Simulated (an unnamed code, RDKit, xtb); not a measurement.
# C6H7NO2: ranking a sample of isomers, part 2 of 2

A sample of isomers of C6H7NO2 is drawn. Aim: find which of them has the lowest free energy at 298.15 K, then its properties. The sample is small against all isomers, and the most stable one of this formula need not be in it.

xtb, the unnamed code and PySCF; isolated molecules. The steps go on from the part before.

## Step 9: Last filter: a higher level

Single points at CCSD(T)/def2-SVP + MP2/def2-TZVPP - MP2/def2-SVP on the refined geometries decide the order.

c507a, CCSD(T)/def2-SVP:

input.yaml

```yaml
basis:
  gaussian:
    orbitals: def2-SVP
crystal:
  periodic: [false, false, false]
  atoms:
    - {symbol: C, position_ang: [3.136318, 0.559112, 0.603209]}
    - {symbol: C, position_ang: [1.753267, 0.174125, 0.140228]}
    - {symbol: C, position_ang: [0.616499, 0.539089, 1.004017]}
    - {symbol: C, position_ang: [0.040239, 0.533356, 2.174932]}
    - {symbol: C, position_ang: [-0.875745, 0.794986, 1.009374]}
    - {symbol: C, position_ang: [-1.897433, -0.240478, 0.557087]}
    - {symbol: "N", position_ang: [-1.393485, -1.222624, -0.242996]}
    - {symbol: O, position_ang: [1.545252, -0.431882, -0.896971]}
    - {symbol: O, position_ang: [-3.064451, -0.171351, 0.899365]}
    - {symbol: H, position_ang: [3.231600, 1.657939, 0.616869]}
    - {symbol: H, position_ang: [3.304406, 0.210741, 1.635309]}
    - {symbol: H, position_ang: [3.889084, 0.130648, -0.071419]}
    - {symbol: H, position_ang: [0.082022, 0.325263, 3.241985]}
    - {symbol: H, position_ang: [-1.242247, 1.821996, 0.858360]}
    - {symbol: H, position_ang: [-2.044426, -1.909844, -0.606093]}
    - {symbol: H, position_ang: [-0.472282, -1.138477, -0.668241]}
correlation:
  method: ccsd_t
  frozen_orbitals: {H: 0, O: 1, "N": 1, C: 1}
```

Run with:

```sh
$ dft run input.yaml --threads 2 --pin off --max-ram 5220MiB --events-out events.jsonl --progress --plain --runs-dir runs
```

Log, cut to the lines that bear on the results:

```text
Warning: RAYON_NUM_THREADS=2 ignored (pool sized by the plan → 2); use --threads N
Functional definition: HF
  name "HF"
[...]
1638 factors; integrals over basis functions are off by at most 1.3e-3 eV
[...]
mean field -11838.44517222 eV, -435.0548356928 hartree, gradient 2.9e-6 eV, S^2 0.000000; 0 other end points of the search recorded, 0 dependent functions left out; unrestricted orbitals would lower it
9 core orbitals not correlated: weight in the atoms' cores, before any rotation towards them, 1.000 or more for the frozen orbitals, at most 0.000 for the correlated occupied ones
reference -11838.44517222 eV, -435.0548356928 hartree; 24, 24 occupied and 128, 128 virtual orbitals, 1638 factors
second order -35.75862071 eV of doubles, -0.00000000 eV of singles
cycle   1  -35.81773909 eV  change   -5.9e-2 eV  update   1.6e-1
[...]
cycle  12  -37.09227071 eV  change   -5.9e-6 eV  update   1.7e-5
perturbative correction -1.40069686 eV, -0.0514746601 hartree
Total energy: -11876.93813979 eV, -436.4694261596 hartree
```

Run time: 86 s. Hardware: 2 threads of Intel Xeon Platinum 8375C at 2.90GHz (Ice Lake), shared host; peak memory 1.9 GiB.

## Step 10: c507a at MP2/def2-TZVPP

Changes to input.yaml since step 9:

```diff
@@ -1,4 +1 @@
-basis:
-  gaussian:
-    orbitals: def2-SVP
 crystal:
@@ -22,4 +19,7 @@
     - {symbol: H, position_ang: [-0.472282, -1.138477, -0.668241]}
+basis:
+  gaussian:
+    orbitals: def2-TZVPP
 correlation:
-  method: ccsd_t
+  method: mp2
   frozen_orbitals: {H: 0, O: 1, "N": 1, C: 1}
```

Run with:

```sh
$ dft run input.yaml --threads 2 --pin off --max-ram 5220MiB --events-out events.jsonl --progress --plain --runs-dir runs
```

Log:

```text
Warning: RAYON_NUM_THREADS=2 ignored (pool sized by the plan → 2); use --threads N
[... 2 set-up lines as earlier in the session ...]
  exchange = exact_x
  correlation = 0
2307 factors; integrals over basis functions are off by at most 1.1e-3 eV
mean field evaluation 1: about -11844.2122 eV, gradient 5.7e1 eV
mean field evaluation 2: about -11844.6877 eV, gradient 5.7e1 eV
mean field evaluation 4: about -11851.8753 eV, gradient 7.5e0 eV
mean field evaluation 8: about -11852.0664 eV, gradient 7.3e-1 eV
mean field evaluation 16: about -11852.0705 eV, gradient 2.9e-6 eV
mean field -11852.07047802 eV, -435.5555564455 hartree, gradient 2.8e-6 eV, S^2 0.000000; 0 other end points of the search recorded, 0 dependent functions left out; unrestricted orbitals would lower it
9 core orbitals not correlated: weight in the atoms' cores, before any rotation towards them, 1.000 or more for the frozen orbitals, at most 0.000 for the correlated occupied ones
reference -11852.07047802 eV, -435.5555564455 hartree; 24, 24 occupied and 344, 344 virtual orbitals, 2307 factors
second order -43.98461976 eV of doubles, -0.00000000 eV of singles
Total energy: -11896.05509778 eV, -437.1719614078 hartree
```

Run time: 21 s. Hardware: 2 threads of Intel Xeon Platinum 8375C at 2.90GHz (Ice Lake), shared host; peak memory 1.5 GiB.

## Step 11: c545b at CCSD(T)/def2-SVP

input.yaml

```yaml
crystal:
  periodic: [false, false, false]
  atoms:
    - {symbol: C, position_ang: [-0.222903, -0.617179, -2.078483]}
    - {symbol: C, position_ang: [0.968963, -0.649913, -1.448452]}
    - {symbol: C, position_ang: [1.190737, 0.046528, -0.200567]}
    - {symbol: C, position_ang: [1.965405, 0.423985, 0.776231]}
    - {symbol: C, position_ang: [0.544350, 0.936291, 0.831969]}
    - {symbol: C, position_ang: [-0.468151, 0.402538, 1.825186]}
    - {symbol: N, position_ang: [-0.269468, -0.881729, 2.249792]}
    - {symbol: O, position_ang: [2.073433, -1.311172, -1.887483]}
    - {symbol: O, position_ang: [-1.396044, 1.089613, 2.213676]}
    - {symbol: H, position_ang: [-1.054243, -0.060188, -1.647169]}
    - {symbol: H, position_ang: [-0.384602, -1.136737, -3.027084]}
    - {symbol: H, position_ang: [1.869907, -1.746140, -2.727196]}
    - {symbol: H, position_ang: [2.937810, 0.450583, 1.259898]}
    - {symbol: H, position_ang: [0.319163, 1.985436, 0.589118]}
    - {symbol: H, position_ang: [-0.937612, -1.279753, 2.897719]}
    - {symbol: H, position_ang: [0.489500, -1.453587, 1.904654]}
basis:
  gaussian:
    orbitals: def2-SVP
total_charge: 0
correlation:
  method: ccsd_t
  frozen_orbitals: {H: 0, O: 1, "N": 1, C: 1}
```

Run with:

```sh
$ dft run input.yaml --threads 2 --pin off --max-ram 5220MiB --events-out events.jsonl --progress --plain --runs-dir runs
```

Log, cut to the lines that bear on the results:

```text
Warning: RAYON_NUM_THREADS=2 ignored (pool sized by the plan → 2); use --threads N
[... 2 set-up lines as earlier in the session ...]
[...]
1639 factors; integrals over basis functions are off by at most 1.1e-3 eV
[...]
mean field -11837.97514607 eV, -435.0375625504 hartree, gradient 7.4e-6 eV, S^2 0.000000; 0 other end points of the search recorded, 0 dependent functions left out; unrestricted orbitals would lower it
9 core orbitals not correlated: weight in the atoms' cores, before any rotation towards them, 1.000 or more for the frozen orbitals, at most 0.000 for the correlated occupied ones
reference -11837.97514607 eV, -435.0375625504 hartree; 24, 24 occupied and 128, 128 virtual orbitals, 1639 factors
second order -35.72005294 eV of doubles, -0.00000000 eV of singles
cycle   1  -35.85413564 eV  change   -1.3e-1 eV  update   1.5e-1
[...]
cycle  10  -37.05659938 eV  change   -5.2e-5 eV  update   2.3e-5
perturbative correction -1.38634370 eV, -0.0509471913 hartree
Total energy: -11876.41808915 eV, -436.4503146510 hartree
```

Wall time 77 s (2 threads of Intel Xeon Platinum 8375C at 2.90GHz (Ice Lake), shared host); peak memory 1.9 GiB.

For c507a, c545b, c254c, c518b the log finds that unrestricted Hartree-Fock orbitals lie lower, a sign to watch the closed-shell reference there.

## Step 12: Putting it together

Energies in kcal/mol from c507a; G adds the thermal terms to the CCSD(T)/def2-SVP + MP2/def2-TZVPP - MP2/def2-SVP energy. The columns left of the relaxed level are at the tight-binding geometries.

| label | SMILES | spin | GFN2-xTB | HF/STO-3G | r2SCAN-D4/def2-SVP | B3LYP/def2-SVP | HF/def2-SVP | MP2/def2-SVP | CCSD(T)/def2-SVP + MP2/def2-TZVPP - MP2/def2-SVP | G | share at equilibrium | T1 |
| --- | --- | --- | --- | --- | --- | --- | --- | --- | --- | --- | --- | --- |
| c507a | CC(=O)C1=C[C@@H]1C(N)=O | singlet | 0.0 | 0.0 | 0.0 | 0.0 | 0.0 | 0.0 | 0.0 | 0.0 | 100.0 % | 0.015 |
| c545b | C=C(O)C1=C[C@@H]1C(N)=O | singlet | 6.8 | 17.7 | 9.4 | 10.1 | 10.8 | 11.7 | 8.0 | 7.8 | < 0.1 % | 0.014 |
| c254c | CC(=O)C1=C[C@@H]1C(=N)O | singlet | 9.0 | 4.0 | 14.5 | 14.0 | 13.4 | 13.2 | 10.7 | 10.7 | < 0.1 % | 0.014 |
| c290c | C=C(O)[C@@H]1C=C1C(N)=O | singlet | 11.1 | 20.6 | 12.9 | 13.5 | 15.6 | 15.2 | 11.4 | 11.3 | < 0.1 % | 0.014 |
| c518b | C=C(O)C1=C[C@@H]1C(=N)O | singlet | 15.9 | 23.0 | 24.0 | 24.1 | 25.5 | 25.0 | 18.7 | 19.1 | < 0.1 % | 0.013 |

Lowest found: c507a, `CC(=O)C1=C[C@@H]1C(N)=O`, a singlet. Bond lengths: C1–C2 1.508 Å, C2–C3 1.474 Å, C3–C4 1.305 Å, C3–C5 1.514 Å, C4–C5 1.505 Å, C5–C6 1.523 Å, C6–N7 1.363 Å, C2–O8 1.219 Å, C6–O9 1.218 Å, C1–H10 1.103 Å, C1–H11 1.102 Å, C1–H12 1.098 Å, C4–H13 1.088 Å, C5–H14 1.101 Å, N7–H15 1.014 Å, N7–H16 1.018 Å. Some angles: C1–C2–C3 117.7°, C1–C2–O8 123.0°, C3–C2–O8 119.4°, C2–C3–C4 149.9°, C2–C3–C5 143.5°, C4–C3–C5 64.0°, C3–C4–C5 64.7°, C3–C5–C4 51.2°, C3–C5–C6 123.0°, C4–C5–C6 121.3°.

```xyz
16

C     3.1363    0.5591    0.6032
C     1.7533    0.1741    0.1402
C     0.6165    0.5391    1.0040
C     0.0402    0.5334    2.1749
C    -0.8757    0.7950    1.0094
C    -1.8974   -0.2405    0.5571
N    -1.3935   -1.2226   -0.2430
O     1.5453   -0.4319   -0.8970
O    -3.0645   -0.1714    0.8994
H     3.2316    1.6579    0.6169
H     3.3044    0.2107    1.6353
H     3.8891    0.1306   -0.0714
H     0.0820    0.3253    3.2420
H    -1.2422    1.8220    0.8584
H    -2.0444   -1.9098   -0.6061
H    -0.4723   -1.1385   -0.6682
```

## Step 13: Summary of results

This closing draws on all 2 parts.

| quantity | value |
| --- | --- |
| lowest structure found | CC(=O)C1=C[C@@H]1C(N)=O, singlet |
| next finalist | C=C(O)C1=C[C@@H]1C(N)=O, singlet, 7.8 kcal/mol higher in G |
| share at equilibrium, among the finalists | 100.0 % |
| funnel | 24 starts, 22 minima at GFN2-xTB from these starts (24 with those found later), 18 screening runs, 5 relaxed, 5 ranked |

What this shows: The search ends on `CC(=O)C1=C[C@@H]1C(N)=O`. The margin of 7.8 kcal/mol over the next finalist is beyond the usual error of the last level; it says nothing of structures that weren't ranked. With 6 minima in the window unscreened, the next finalist need not be the second lowest, and margin and share hold for the finalists alone. GFN2-xTB, HF/STO-3G, r2SCAN-D4/def2-SVP, B3LYP/def2-SVP, HF/def2-SVP and MP2/def2-SVP already put its bonding pattern lowest among the structures in one piece. 6 minima inside the window were never screened. Lowest found is not proven lowest: the search is finite, and each finalist counts with one conformer. Only 10 drawn patterns were tried, so whole families of isomers are missing, and the result ranks only the part of this sample that was screened. The lowest isomer need not be the one that is made and kept in a bottle, which depends on barriers.
